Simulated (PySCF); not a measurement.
# C5H8OS (SMILES O=C1CCCSC1) at 6 levels

Wanted: a comparison of 6 runs (BHLYP/6-31G*, BLYP/6-31G*, CAM-B3LYP/6-31G*, M06-L/6-31G*, SVWN5/6-31G*, TPSS/6-31G*) of C5H8OS. Input form: a Python script.

Program for the calculation: PySCF 2.14.0.

## 1. Starting point

C5H8OS: 15 atoms, total charge 0, spin state singlet. SMILES: `O=C1CCCSC1`. The coordinates come from a GFN2-xTB relaxation. This is one conformer, not always the lowest.

Bond lengths: O1–C2 1.203 Å, C2–C3 1.513 Å, C3–C4 1.534 Å, C4–C5 1.519 Å, C5–S6 1.820 Å, C2–C7 1.508 Å, S6–C7 1.827 Å, C3–H8 1.093 Å, C3–H9 1.091 Å, C4–H10 1.092 Å, C4–H11 1.093 Å, C5–H12 1.092 Å, C5–H13 1.089 Å, C7–H14 1.090 Å, C7–H15 1.088 Å. Some angles: O1–C2–C3 123.3°, O1–C2–C7 122.6°, C3–C2–C7 114.0°, C2–C3–C4 110.5°, C3–C4–C5 111.6°, C4–C5–S6 110.9°, C5–S6–C7 97.0°, C2–C7–S6 107.4°, C2–C3–H8 109.1°, C2–C3–H9 108.8°.

## 2. The energy at BHLYP/6-31G(d) (spherical functions) (run 1)

Input file start.xyz:

```xyz
15
C5H8OS
O     -1.475510     0.839100    -1.934020
C     -0.556250     0.631800    -1.186040
C      0.070220    -0.732790    -0.998080
C     -0.197820    -1.256060     0.418980
C      0.387970    -0.334570     1.474400
S     -0.403690     1.303750     1.419320
C      0.035460     1.705630    -0.307640
H      1.147850    -0.658030    -1.161650
H     -0.353790    -1.418880    -1.732440
H     -1.275650    -1.341220     0.572520
H      0.239530    -2.252340     0.524280
H      1.462260    -0.197710     1.337650
H      0.200700    -0.715290     2.477350
H      1.122570     1.749150    -0.380060
H     -0.403860     2.677470    -0.524570
```

Input file run.py:

```python
# O=C1CCCSC1
from pyscf import gto, dft

mol = gto.M(
    atom='start.xyz',
    max_memory=1860,
    spin=0,
    basis='6-31g*',
    verbose=3,
)

ks = dft.RKS(mol)
ks.xc = 'bhandhlyp'
ks.conv_tol = 1e-10
ks.grids.level = 5
ks.kernel()
if not ks.converged:
    ks = ks.newton().run(ks.mo_coeff, ks.mo_occ)

energy = ks.e_tot
print('E(%s) = %.9f' % ('BHLYP', energy))
```

On the command line:

```sh
$ OMP_NUM_THREADS=1 python run.py
```

The program printed:

```text
converged SCF energy = -668.574114500944
E(BHLYP) = -668.574114501
```

Wall time 89 s (1 thread of Intel Xeon at 2.50GHz (Skylake/Cascade Lake), shared host); peak memory 0.68 GiB.

## 3. The energy at BLYP/6-31G(d) (spherical functions) (run 2)

Input file input.py:

```python
# O=C1CCCSC1
from pyscf import gto, dft

mol = gto.Mole()
mol.atom = [
    ('O', (-1.475510, 0.839100, -1.934020)),
    ('C', (-0.556250, 0.631800, -1.186040)),
    ('C', (0.070220, -0.732790, -0.998080)),
    ('C', (-0.197820, -1.256060, 0.418980)),
    ('C', (0.387970, -0.334570, 1.474400)),
    ('S', (-0.403690, 1.303750, 1.419320)),
    ('C', (0.035460, 1.705630, -0.307640)),
    ('H', (1.147850, -0.658030, -1.161650)),
    ('H', (-0.353790, -1.418880, -1.732440)),
    ('H', (-1.275650, -1.341220, 0.572520)),
    ('H', (0.239530, -2.252340, 0.524280)),
    ('H', (1.462260, -0.197710, 1.337650)),
    ('H', (0.200700, -0.715290, 2.477350)),
    ('H', (1.122570, 1.749150, -0.380060)),
    ('H', (-0.403860, 2.677470, -0.524570)),
]
mol.verbose = 4
mol.max_memory = 1860
mol.basis = '6-31g*'
mol.build()

mf = dft.RKS(mol, xc='blyp')
mf.conv_tol = 1e-10
mf.grids.level = 5
mf.kernel()
if not mf.converged:
    mf = mf.newton().run(mf.mo_coeff, mf.mo_occ)

energy = mf.e_tot
print('E(%s) = %.9f' % ('BLYP', energy))
```

On the command line:

```sh
$ OMP_NUM_THREADS=1 python input.py
```

The program printed:

```text
PySCF version 2.14.0

[... 91 lines left out ...]
converged SCF energy = -668.601559127861
E(BLYP) = -668.601559128
```

Wall time 2.4 min (1 thread of Intel Xeon at 2.50GHz (Skylake/Cascade Lake), shared host); peak memory 0.68 GiB.

Runs 3 to 5 aren't shown in full; the table further down has their settings and results.

## 4. The energy at TPSS/6-31G(d) (spherical functions) (run 6)

Input file calc.py:

```python
from pyscf import gto, dft

system = gto.M(
    atom='''
O     -1.475510     0.839100    -1.934020
C     -0.556250     0.631800    -1.186040
C      0.070220    -0.732790    -0.998080
C     -0.197820    -1.256060     0.418980
C      0.387970    -0.334570     1.474400
S     -0.403690     1.303750     1.419320
C      0.035460     1.705630    -0.307640
H      1.147850    -0.658030    -1.161650
H     -0.353790    -1.418880    -1.732440
H     -1.275650    -1.341220     0.572520
H      0.239530    -2.252340     0.524280
H      1.462260    -0.197710     1.337650
H      0.200700    -0.715290     2.477350
H      1.122570     1.749150    -0.380060
H     -0.403860     2.677470    -0.524570
''',
    max_memory=1860,
    basis='6-31g*',
    verbose=3,
    charge=0,
)

ks = dft.RKS(system)
ks.xc = 'tpss'
ks.grids.level = 5
ks.conv_tol = 1e-10
ks.kernel()
if not ks.converged:
    ks = ks.newton().run(ks.mo_coeff, ks.mo_occ)

e_final = ks.e_tot
print(f'total energy: {e_final:.8f} hartree')
```

On the command line:

```sh
$ OMP_NUM_THREADS=1 python calc.py
```

The program printed:

```text
converged SCF energy = -668.803229308223
total energy: -668.80322931 hartree
```

Wall time 3.9 min (1 thread of Intel Xeon at 2.50GHz (Skylake/Cascade Lake), shared host); peak memory 0.74 GiB.

## 5. The series

| run | level | energy (Eh) | dipole moment (D) | HOMO energy (eV) | LUMO energy (eV) | wall time |
| --- | --- | --- | --- | --- | --- | --- |
| 1 | BHLYP/6-31G* (spherical functions) | -668.574115 | 3.53 | -7.55 | 0.77 | 89 s |
| 2 | BLYP/6-31G* (spherical functions) | -668.601559 | 3.21 | -4.78 | -1.35 | 2.4 min |
| 3 | CAM-B3LYP/6-31G* (spherical functions) | -668.602240 | 3.40 | -7.67 | 0.79 | 3.3 min |
| 4 | M06-L/6-31G* (spherical functions) | -668.696217 | 3.31 | -5.29 | -1.36 | 3.4 min |
| 5 | SVWN5/6-31G* (spherical functions) | -665.009916 | 3.33 | -5.02 | -1.77 | 94 s |
| 6 | TPSS/6-31G* (spherical functions) | -668.803229 | 3.29 | -5.05 | -1.42 | 3.9 min |

## 6. Outcome

| quantity | value |
| --- | --- |
| run 6: total energy | -668.80323 Eh |
| run 6: dipole moment | 3.29 D |
| run 6: HOMO energy | -5.05 eV |
| run 6: LUMO energy | -1.42 eV |
| run 6: HOMO–LUMO gap | 3.63 eV |

In words: The dipole moment (its size) runs from 3.21 D (BLYP/6-31G*) to 3.53 D (BHLYP/6-31G*). The HOMO–LUMO gap runs from 3.26 eV (SVWN5/6-31G*) to 8.45 eV (CAM-B3LYP/6-31G*). Totals of different functionals can't be ranked against each other. All runs together took 16 min, the longest 3.9 min.
